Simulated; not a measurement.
# ThPb₃: a line through an energy map

How does the energy of ThPb3 (Pm-3m, No. 221; 4 atoms in the cell) vary with engineering shear strain xy, at strain +e along x and -e along y = −1.75 %?

Method: DFT PBEsol, scalar-relativistic, plane waves, PAW.

2 further runs of the same task are left out: 2 set aside as unsound or not needed.

**1. Starting point**

Symmetry: Pm-3m, No. 221, cubic system. Conventional cell: a = 4.837 Å, b = 4.837 Å, c = 4.837 Å, α = 90.00°, β = 90.00°, γ = 90.00°. Around Th (site symmetry m-3m) lie 12 Pb at 3.42 Å. Pb (site symmetry 4/mmm) is surrounded by 4 Th at 3.42 Å and 8 Pb at 3.42 Å.

As a file:

```cif
data_structure
_symmetry_space_group_name_H-M 'P 1'
_symmetry_Int_Tables_number 1
_cell_length_a 4.8366
_cell_length_b 4.8366
_cell_length_c 4.8366
_cell_angle_alpha 90.000
_cell_angle_beta 90.000
_cell_angle_gamma 90.000
_cell_volume 113.14
loop_
_atom_site_label
_atom_site_type_symbol
_atom_site_fract_x
_atom_site_fract_y
_atom_site_fract_z
_atom_site_occupancy
Th1 Th 0.00000 0.00000 0.00000 1
Pb1 Pb 0.00000 0.50000 0.50000 1
Pb2 Pb 0.50000 0.50000 0.00000 1
Pb3 Pb 0.50000 0.00000 0.50000 1
```

This cell was relaxed beforehand with the same method: volume 28.29 Å³/atom, gap on the mesh none (metal).

**2. The scan**

The energy is mapped over two homogeneous strains (x along [1 0 0], y along [0 1 0], z along [0 0 1] of the conventional cell).

- engineering shear strain xy: 9 values from −14.0 to 14.0 %
- strain +e along x and -e along y: 9 values from −7.00 to 7.00 %

Nothing else is relaxed (symmetry fixes all fractional coordinates). Energies count from the relaxed crystal. Points are written as (first, second).

**3. The run at (−14.0 %, −1.75 %)**

File input.yaml:

```yaml
crystal:
  lattice:
    - [4.7519866805, -0.3385639365, 0.0]
    - [-0.3385639365, 4.9212686487, 0.0]
    - [0.0, 0.0, 4.8366276646]
  atoms:
    - { symbol: Th, position: [0.0, 0.0, 0.0] }
    - { symbol: Pb, position: [0.0, 0.5, 0.5] }
    - { symbol: Pb, position: [0.5, 0.5, 0.0] }
    - { symbol: Pb, position: [0.5, 0.0, 0.5] }
basis:
  ecutwfc: 420
kpoints:
  mp_grid: { grid: [8, 8, 8] }
hamiltonian:
  xc: pbesol
scf:
  occupations: { method: gaussian, width: 0.15 }
output:
  forces: true
  stress: true
  eigenvalues: true
```

Command:

```bash
> dft run input.yaml --threads 4 --pin off --max-ram 10240MiB --backend cpu --events-out ev --progress --plain --runs-dir out
```

The program printed, cut to the lines that bear on the results:

```text
Warning: RAYON_NUM_THREADS=4 ignored (pool sized by the plan → 4); use --threads N
[...]
Pseudopotentials: kind: paw
Pseudopotential: Th, paw, valence charge 12, recommended cutoff 420 eV (normal), Th.paw
Pseudopotential: Pb, paw, valence charge 14, recommended cutoff 420 eV (normal), Pb.paw
Functional definition: PBEsol
[...]
Crystal: 4 atoms, lattice volume = 112.554 Å³
Basis set: ecut = 420 eV, 2197 PW (Γ), exchange–correlation on 64×72×72 points (8 copies of the dense FFT grid, shifted against one another)
Bands: 33, of which v1, the nominal top of the filled ones, is band 27 counted from 1 (26 counted from 0)
Symmetry: 4 space group operations
Space group: P2/m (ITA 10), of the structure as read, at distance tolerance 4.8e-5 Å
k-points: 170 of 512
[...]
SCF iter   1: F=—  HF=-48321.801533 eV  |F-HF|=—  |Δ(HF+E_count)|=         —  Δρ=4.68e-3  dr2=5.94e-2  ethr=1.77e-3  ⟨swp⟩=5.6  Hψ=22716  notcnv=0
[...]
SCF iter   7: F=-48321.792839 eV  HF=-48321.792839 eV  |F-HF|=2.78e-9  |Δ(HF+E_count)|=   2.52e-8  Δρ=3.23e-6  dr2=1.61e-8  ethr=1.85e-10  ⟨swp⟩=10.6  Hψ=28905  notcnv=0
[...]
SCF converged after 7 iterations
Free energy (F): -48321.792839 eV
[...]
E sigma→0 (E₀):  -48321.775748 eV
Entropy (-TS):   -0.034182 eV (-8.545 meV/atom)
Fermi energy:    13.595561 eV
[...]
--- Forces (eV/Å), atoms counted from 1 ---
  atom   1  Th     0.00000000     0.00000000     0.00000000
  atom   2  Pb     0.00000000     0.00000000     0.00000000
  atom   3  Pb     0.00000000     0.00000000     0.00000000
  atom   4  Pb     0.00000000    -0.00000000     0.00000000
[...]
--- Stress (GPa, compression-positive) ---
        3.140161       5.406178      -0.000000
        5.406178       2.407559       0.000000
       -0.000000       0.000000       0.024556
  P = ⅓ Tr σ = 1.8574 GPa (18.574 kbar)
--- Band table (eV; the first three rows and the last of 170) ---
[...]
```

It took 7.4 s on 4 threads of Arm Neoverse V2, shared host; peak memory 0.74 GiB.

That is 65 meV/atom from the zero.

**4. The run at (−10.5 %, −1.75 %)**

Changes to input.yaml since step 3:

```diff
@@ -2,4 +2,4 @@
   lattice:
-    - [4.7519866805, -0.3385639365, 0.0]
-    - [-0.3385639365, 4.9212686487, 0.0]
+    - [4.7519866805, -0.2539229524, 0.0]
+    - [-0.2539229524, 4.9212686487, 0.0]
     - [0.0, 0.0, 4.8366276646]
```

Command:

```bash
> dft run input.yaml --threads 4 --pin off --max-ram 10240MiB --backend cpu --events-out ev --progress --plain --runs-dir out
```

The program printed, cut to the lines that bear on the results:

```text
Warning: RAYON_NUM_THREADS=4 ignored (pool sized by the plan → 4); use --threads N
[...]
Pseudopotentials: kind: paw
Pseudopotential: Th, paw, valence charge 12, recommended cutoff 420 eV (normal), Th.paw
Pseudopotential: Pb, paw, valence charge 14, recommended cutoff 420 eV (normal), Pb.paw
Functional definition: PBEsol
[...]
Crystal: 4 atoms, lattice volume = 112.797 Å³
Basis set: ecut = 420 eV, 2203 PW (Γ), exchange–correlation on 64×72×72 points (8 copies of the dense FFT grid, shifted against one another)
Bands: 33, of which v1, the nominal top of the filled ones, is band 27 counted from 1 (26 counted from 0)
Symmetry: 4 space group operations
Space group: P2/m (ITA 10), of the structure as read, at distance tolerance 4.8e-5 Å
k-points: 170 of 512
[...]
SCF iter   1: F=—  HF=-48321.918432 eV  |F-HF|=—  |Δ(HF+E_count)|=         —  Δρ=4.79e-3  dr2=6.36e-2  ethr=1.77e-3  ⟨swp⟩=5.6  Hψ=22663  notcnv=0
[...]
SCF iter   7: F=-48321.908612 eV  HF=-48321.908612 eV  |F-HF|=2.55e-9  |Δ(HF+E_count)|=   2.28e-8  Δρ=3.26e-6  dr2=1.66e-8  ethr=1.85e-10  ⟨swp⟩=10.8  Hψ=28772  notcnv=0
[...]
SCF converged after 7 iterations
Free energy (F): -48321.908612 eV
[...]
E sigma→0 (E₀):  -48321.890054 eV
Entropy (-TS):   -0.037117 eV (-9.279 meV/atom)
Fermi energy:    13.568199 eV
[...]
--- Forces (eV/Å), atoms counted from 1 ---
  atom   1  Th     0.00000000     0.00000000     0.00000000
  atom   2  Pb    -0.00000000     0.00000000     0.00000000
  atom   3  Pb     0.00000000     0.00000000     0.00000000
  atom   4  Pb     0.00000000     0.00000000     0.00000000
[...]
--- Stress (GPa, compression-positive) ---
        1.877962       3.751390       0.000000
        3.751390       1.166367      -0.000000
        0.000000      -0.000000       0.137430
  P = ⅓ Tr σ = 1.0606 GPa (10.606 kbar)
--- Band table (eV; the first three rows and the last of 170) ---
[...]
```

Wall time 7.4 s (4 threads of Arm Neoverse V2, shared host); peak memory 0.74 GiB.

Energy on the map's scale: 36 meV/atom.

**5. Variant: eigensolver.kind davidson**

Changes to input.yaml since step 4:

```diff
@@ -18,5 +18,6 @@
   occupations: { method: gaussian, width: 0.15 }
+  eigensolver: { kind: davidson }
 output:
   forces: true
+  eigenvalues: true
   stress: true
-  eigenvalues: true
```

Command:

```bash
> dft run input.yaml --threads 4 --pin off --max-ram 10240MiB --backend cpu --events-out ev --progress --plain --runs-dir out
```

The program printed, cut to the lines that bear on the results:

```text
Warning: RAYON_NUM_THREADS=4 ignored (pool sized by the plan → 4); use --threads N
[...]
Pseudopotentials: kind: paw
Pseudopotential: Th, paw, valence charge 12, recommended cutoff 420 eV (normal), Th.paw
Pseudopotential: Pb, paw, valence charge 14, recommended cutoff 420 eV (normal), Pb.paw
Functional definition: PBEsol
[...]
Crystal: 4 atoms, lattice volume = 112.797 Å³
Basis set: ecut = 420 eV, 2203 PW (Γ), exchange–correlation on 64×72×72 points (8 copies of the dense FFT grid, shifted against one another)
Bands: 33, of which v1, the nominal top of the filled ones, is band 27 counted from 1 (26 counted from 0)
Symmetry: 4 space group operations
Space group: P2/m (ITA 10), of the structure as read, at distance tolerance 4.8e-5 Å
k-points: 170 of 512
[...]
SCF iter   1: F=—  HF=-48321.915759 eV  |F-HF|=—  |Δ(HF+E_count)|=         —  Δρ=4.74e-3  dr2=6.10e-2  ethr=1.77e-3  ⟨swp⟩=5.8  Hψ=26279  notcnv=0
[...]
the search or the solves at the SCF's close may have found levels that the self-consistency loop had missed (the run counts none). By its estimate they hold under 1e-12 electrons; where the run keeps them, the occupations were computed again with them
[...]
SCF converged after 9 iterations
Free energy (F): -48321.908612 eV
[...]
E sigma→0 (E₀):  -48321.890054 eV
Entropy (-TS):   -0.037116 eV (-9.279 meV/atom)
Fermi energy:    13.568217 eV
[...]
--- Forces (eV/Å), atoms counted from 1 ---
  atom   1  Th     0.00000000     0.00000000     0.00000000
  atom   2  Pb    -0.00000000     0.00000000     0.00000000
  atom   3  Pb     0.00000000     0.00000000     0.00000000
  atom   4  Pb     0.00000000     0.00000000     0.00000000
[...]
--- Stress (GPa, compression-positive) ---
        1.878045       3.751385       0.000000
        3.751385       1.166529      -0.000000
        0.000000      -0.000000       0.137514
  P = ⅓ Tr σ = 1.0607 GPa (10.607 kbar)
--- Band table (eV; the first three rows and the last of 170) ---
[...]
```

It took 14 s on 4 threads of Arm Neoverse V2, shared host; peak memory 0.67 GiB.

```
    run     ending  energy change  pressure (GPa)  gap (eV)  force (eV/Å)  cycles   time
 step 4  converged              0             1.1      0.00          0.00       7  7.4 s
variant  converged   0.0 meV/atom             1.1      0.00          0.00       9   14 s
```

With the changed solver the energy agrees within 0.5 meV/atom. Cost: 9 SCF cycles against 7, 14 s against 7.4 s.

**6. Grid point (−7.0 %, −1.75 %)**

Changes to input.yaml since step 4:

```diff
@@ -2,4 +2,4 @@
   lattice:
-    - [4.7519866805, -0.2539229524, 0.0]
-    - [-0.2539229524, 4.9212686487, 0.0]
+    - [4.7519866805, -0.1692819683, 0.0]
+    - [-0.1692819683, 4.9212686487, 0.0]
     - [0.0, 0.0, 4.8366276646]
```

Command:

```bash
> dft run input.yaml --threads 4 --pin off --max-ram 10240MiB --backend cpu --events-out ev --progress --plain --runs-dir out
```

The program printed, cut to the lines that bear on the results:

```text
Warning: RAYON_NUM_THREADS=4 ignored (pool sized by the plan → 4); use --threads N
[...]
Pseudopotentials: kind: paw
Pseudopotential: Th, paw, valence charge 12, recommended cutoff 420 eV (normal), Th.paw
Pseudopotential: Pb, paw, valence charge 14, recommended cutoff 420 eV (normal), Pb.paw
Functional definition: PBEsol
[...]
Crystal: 4 atoms, lattice volume = 112.970 Å³
Basis set: ecut = 420 eV, 2195 PW (Γ), exchange–correlation on 64×72×72 points (8 copies of the dense FFT grid, shifted against one another)
Bands: 33, of which v1, the nominal top of the filled ones, is band 27 counted from 1 (26 counted from 0)
Symmetry: 4 space group operations
Space group: P2/m (ITA 10), of the structure as read, at distance tolerance 4.8e-5 Å
k-points: 170 of 512
[...]
SCF iter   1: F=—  HF=-48321.995949 eV  |F-HF|=—  |Δ(HF+E_count)|=         —  Δρ=4.86e-3  dr2=6.63e-2  ethr=1.77e-3  ⟨swp⟩=5.6  Hψ=22624  notcnv=0
[...]
SCF iter   7: F=-48321.985668 eV  HF=-48321.985668 eV  |F-HF|=3.78e-9  |Δ(HF+E_count)|=   1.77e-8  Δρ=3.34e-6  dr2=1.82e-8  ethr=1.85e-10  ⟨swp⟩=10.5  Hψ=28476  notcnv=0
[...]
SCF converged after 7 iterations
Free energy (F): -48321.985668 eV
[...]
E sigma→0 (E₀):  -48321.965844 eV
Entropy (-TS):   -0.039650 eV (-9.912 meV/atom)
Fermi energy:    13.547488 eV
[...]
--- Forces (eV/Å), atoms counted from 1 ---
  atom   1  Th    -0.00000000     0.00000000     0.00000000
  atom   2  Pb    -0.00000000     0.00000000    -0.00000000
  atom   3  Pb    -0.00000000     0.00000000     0.00000000
  atom   4  Pb    -0.00000000     0.00000000     0.00000000
[...]
--- Stress (GPa, compression-positive) ---
        0.982145       2.445126      -0.000000
        2.445126       0.379373      -0.000000
       -0.000000      -0.000000       0.106245
  P = ⅓ Tr σ = 0.4893 GPa (4.893 kbar)
--- Band table (eV; the first three rows and the last of 170) ---
[...]
```

Run time: 7.4 s. Hardware: 4 threads of Arm Neoverse V2, shared host; peak memory 0.74 GiB.

That is 17 meV/atom from the zero.

**7. Grid point (−3.5 %, −1.75 %)**

Changes to input.yaml since step 6:

```diff
@@ -2,4 +2,4 @@
   lattice:
-    - [4.7519866805, -0.1692819683, 0.0]
-    - [-0.1692819683, 4.9212686487, 0.0]
+    - [4.7519866805, -0.0846409841, 0.0]
+    - [-0.0846409841, 4.9212686487, 0.0]
     - [0.0, 0.0, 4.8366276646]
```

Command:

```bash
> dft run input.yaml --threads 4 --pin off --max-ram 10240MiB --backend cpu --events-out ev --progress --plain --runs-dir out
```

The program printed, cut to the lines that bear on the results:

```text
Warning: RAYON_NUM_THREADS=4 ignored (pool sized by the plan → 4); use --threads N
[...]
Pseudopotentials: kind: paw
Pseudopotential: Th, paw, valence charge 12, recommended cutoff 420 eV (normal), Th.paw
Pseudopotential: Pb, paw, valence charge 14, recommended cutoff 420 eV (normal), Pb.paw
Functional definition: PBEsol
[...]
Crystal: 4 atoms, lattice volume = 113.074 Å³
Basis set: ecut = 420 eV, 2209 PW (Γ), exchange–correlation on 64×72×72 points (8 copies of the dense FFT grid, shifted against one another)
Bands: 33, of which v1, the nominal top of the filled ones, is band 27 counted from 1 (26 counted from 0)
Symmetry: 4 space group operations
Space group: P2/m (ITA 10), of the structure as read, at distance tolerance 4.8e-5 Å
k-points: 170 of 512
[...]
SCF iter   1: F=—  HF=-48322.043812 eV  |F-HF|=—  |Δ(HF+E_count)|=         —  Δρ=4.92e-3  dr2=6.87e-2  ethr=1.77e-3  ⟨swp⟩=5.6  Hψ=22546  notcnv=0
[...]
SCF iter   7: F=-48322.032838 eV  HF=-48322.032838 eV  |F-HF|=6.34e-9  |Δ(HF+E_count)|=   3.30e-8  Δρ=3.54e-6  dr2=2.18e-8  ethr=1.85e-10  ⟨swp⟩=10.2  Hψ=28164  notcnv=0
[...]
SCF converged after 7 iterations
Free energy (F): -48322.032838 eV
[...]
E sigma→0 (E₀):  -48322.013280 eV
Entropy (-TS):   -0.039116 eV (-9.779 meV/atom)
Fermi energy:    13.529854 eV
[...]
--- Forces (eV/Å), atoms counted from 1 ---
  atom   1  Th     0.00000000     0.00000000     0.00000000
  atom   2  Pb     0.00000000     0.00000000     0.00000000
  atom   3  Pb     0.00000000     0.00000000     0.00000000
  atom   4  Pb     0.00000000     0.00000000     0.00000000
[...]
--- Stress (GPa, compression-positive) ---
        0.516259       1.341247       0.000000
        1.341247      -0.080240       0.000000
        0.000000       0.000000      -0.038380
  P = ⅓ Tr σ = 0.1325 GPa (1.325 kbar)
--- Band table (eV; the first three rows and the last of 170) ---
[...]
```

It took 7.5 s on 4 threads of Arm Neoverse V2, shared host; peak memory 0.75 GiB.

Energy on the map's scale: 5 meV/atom.

**8. The run at (0.0 %, −1.75 %)**

Changes to input.yaml since step 7:

```diff
@@ -2,4 +2,4 @@
   lattice:
-    - [4.7519866805, -0.0846409841, 0.0]
-    - [-0.0846409841, 4.9212686487, 0.0]
+    - [4.7519866805, 0.0, 0.0]
+    - [0.0, 4.9212686487, 0.0]
     - [0.0, 0.0, 4.8366276646]
```

Command:

```bash
> dft run input.yaml --threads 4 --pin off --max-ram 10240MiB --backend cpu --events-out ev --progress --plain --runs-dir out
```

The program printed, cut to the lines that bear on the results:

```text
Warning: RAYON_NUM_THREADS=4 ignored (pool sized by the plan → 4); use --threads N
[...]
Pseudopotentials: kind: paw
Pseudopotential: Th, paw, valence charge 12, recommended cutoff 420 eV (normal), Th.paw
Pseudopotential: Pb, paw, valence charge 14, recommended cutoff 420 eV (normal), Pb.paw
Functional definition: PBEsol
[...]
Crystal: 4 atoms, lattice volume = 113.108 Å³
Basis set: ecut = 420 eV, 2183 PW (Γ), exchange–correlation on 64×72×72 points (8 copies of the dense FFT grid, shifted against one another)
Bands: 33, of which v1, the nominal top of the filled ones, is band 27 counted from 1 (26 counted from 0)
Symmetry: 8 space group operations
Space group: Pmmm (ITA 47), of the structure as read, at distance tolerance 4.8e-5 Å
k-points: 125 of 512
[...]
SCF iter   1: F=—  HF=-48322.060948 eV  |F-HF|=—  |Δ(HF+E_count)|=         —  Δρ=4.91e-3  dr2=6.78e-2  ethr=1.77e-3  ⟨swp⟩=5.6  Hψ=16542  notcnv=0
[...]
SCF iter   7: F=-48322.049958 eV  HF=-48322.049958 eV  |F-HF|=8.06e-9  |Δ(HF+E_count)|=   4.15e-8  Δρ=3.74e-6  dr2=2.49e-8  ethr=1.85e-10  ⟨swp⟩=10.0  Hψ=20586  notcnv=0
[...]
SCF converged after 7 iterations
Free energy (F): -48322.049958 eV
[...]
E sigma→0 (E₀):  -48322.031191 eV
Entropy (-TS):   -0.037536 eV (-9.384 meV/atom)
Fermi energy:    13.523976 eV
[...]
--- Forces (eV/Å), atoms counted from 1 ---
  atom   1  Th     0.00000000     0.00000000     0.00000000
  atom   2  Pb    -0.00000000     0.00000000     0.00000000
  atom   3  Pb     0.00000000     0.00000000     0.00000000
  atom   4  Pb     0.00000000     0.00000000     0.00000000
[...]
--- Stress (GPa, compression-positive) ---
        0.362485       0.000000       0.000000
        0.000000      -0.256347       0.000000
        0.000000       0.000000      -0.076450
  P = ⅓ Tr σ = 0.0099 GPa (0.099 kbar)
--- Band table (eV; the first three rows and the last of 125) ---
[...]
```

It took 5.5 s on 4 threads of Arm Neoverse V2, shared host; peak memory 0.66 GiB.

On the map this point reads 0.9 meV/atom.

**9. The line in numbers**

```
engineering shear strain xy (%)  step  energy (meV/atom)  slope (meV/atom per %)  pressure (GPa)
                          −14.0     3                 65                    −9.9            1.86
                          −10.5     4                 36                    −6.8            1.06
                           −7.0     6                 17                    −4.4            0.49
                           −3.5     7                  5                    −2.4            0.13
                            0.0     8                0.9                     0.0            0.01
                            3.5     –                  5                     2.4            0.13
                            7.0     –                 17                     4.4            0.49
                           10.5     –                 36                     6.8            1.06
                           14.0     –                 65                     9.9            1.86
```

Energies count from the relaxed crystal. Rows without a step come from runs not printed here or follow by symmetry. Slopes come from the forces (and the stress, where the cell changes), not from differences of energies.

```
                                                        run       outcome
step 5, run with eigensolver.kind davidson (against step 4)  0.0 meV/atom
```

In words: The lowest point of the line is at 0.0 %, 0.9 meV/atom from the zero. Energies and slopes round the minimum, fitted together, put the minimum at 0.00 %, with a curvature of about 0.72 meV/atom per %². Divided by the reference volume, that is a stiffness of about 41 GPa for this pattern of strain. The highest point computed, at −14.0 %, lies 64 meV/atom above the lowest. This is one cut through a surface in two coordinates; the map's lowest point lies off it. Spin-orbit coupling is left out for Pb, Th.
